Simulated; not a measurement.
Born–Oppenheimer molecular dynamics of a periodic cell of 15 atoms, Cu$_{5}$Sb$_{2}$Se$_{8}$ (host Cu3SbSe4, host structure I-42m, one Cu atom removed), cell charge -1. It goes on from the last frame of an earlier run, with new velocities.

Level of theory: DFT PBE, scalar-relativistic, plane waves, PAW. Settings: accuracy low, cutoff 420 eV, k mesh 2x2x1, fermi-dirac smearing 0.05 eV, no spin polarisation.

| Property | Result |
| --- | --- |
| ensemble | NVT, Langevin thermostat |
| time step | 3 fs |
| steps asked | 230 |
| set temperature | 1120 K |
| friction | 0.05 /fs |
| seed | 41495 |

First frame:

```xyz
15
Lattice="5.7777 0.0000 0.0000 0.0000 5.7777 0.0000 0.0000 0.0000 11.4828" Properties=species:S:1:pos:R:3
Cu 0.225 -0.086 5.146
Cu -0.046 2.622 3.171
Sb 0.090 -0.445 -0.307
Se 1.879 1.412 9.885
Se 1.856 1.195 3.656
Se 1.147 4.170 7.180
Se 4.763 0.851 6.922
Cu -0.119 2.591 8.232
Cu 3.149 2.387 0.247
Cu 2.501 -0.319 8.495
Sb 3.072 2.664 5.672
Se 4.502 4.244 3.954
Se 4.159 3.805 9.798
Se 4.488 1.079 1.516
Se 1.770 4.279 1.102
```

Problem. What does the run give?

Solution. All steps were run.

```json
{
  "steps done": "230",
  "time covered": "690 fs",
  "mean temperature over the second half": "1179 K",
  "spread of the potential energy over the second half": "21.7 meV per atom",
  "mean potential energy of the second half above the start": "61.3 meV per atom"
}
```

A run of 0.69 ps of so small a system gives no equilibrium averages. Limits of this set-up: coarse k mesh, low accuracy level, charged cell in a uniform background, uncorrected.

Problem. What happens to the structure?

Solution. Mean squared displacements from the first frame to the last, about the centre of mass: Cu 0.30 Å², Sb 0.16 Å², Se 0.16 Å². The details hang on the random start.

Problem. How do temperature and energy run in time?

Solution. 
```tsv
time (fs)	T (K)	potential energy less start (eV)
0.0	1045	0.000
21.0	1192	-0.117
42.0	1093	0.008
63.0	771	0.244
84.0	923	0.138
105.0	946	-0.141
126.0	1129	-0.258
147.0	1017	-0.041
168.0	792	-0.210
189.0	1131	-0.031
210.0	736	0.267
231.0	1224	0.331
252.0	1052	0.645
273.0	1002	0.754
294.0	1249	0.350
315.0	965	0.572
336.0	1376	0.594
357.0	1464	0.737
378.0	799	0.755
399.0	1240	0.670
420.0	1347	0.449
441.0	973	1.100
462.0	1155	0.833
483.0	1332	0.599
504.0	697	0.591
525.0	1361	0.564
546.0	910	1.194
567.0	1208	1.242
588.0	1067	1.515
609.0	1018	1.546
630.0	1141	1.064
651.0	1519	1.147
672.0	1142	0.995
```

Run time: 19 min on 2 threads of Intel(R) Xeon(R) Platinum 8488C (Sapphire Rapids), on a shared host, peak memory 1.2 GiB.
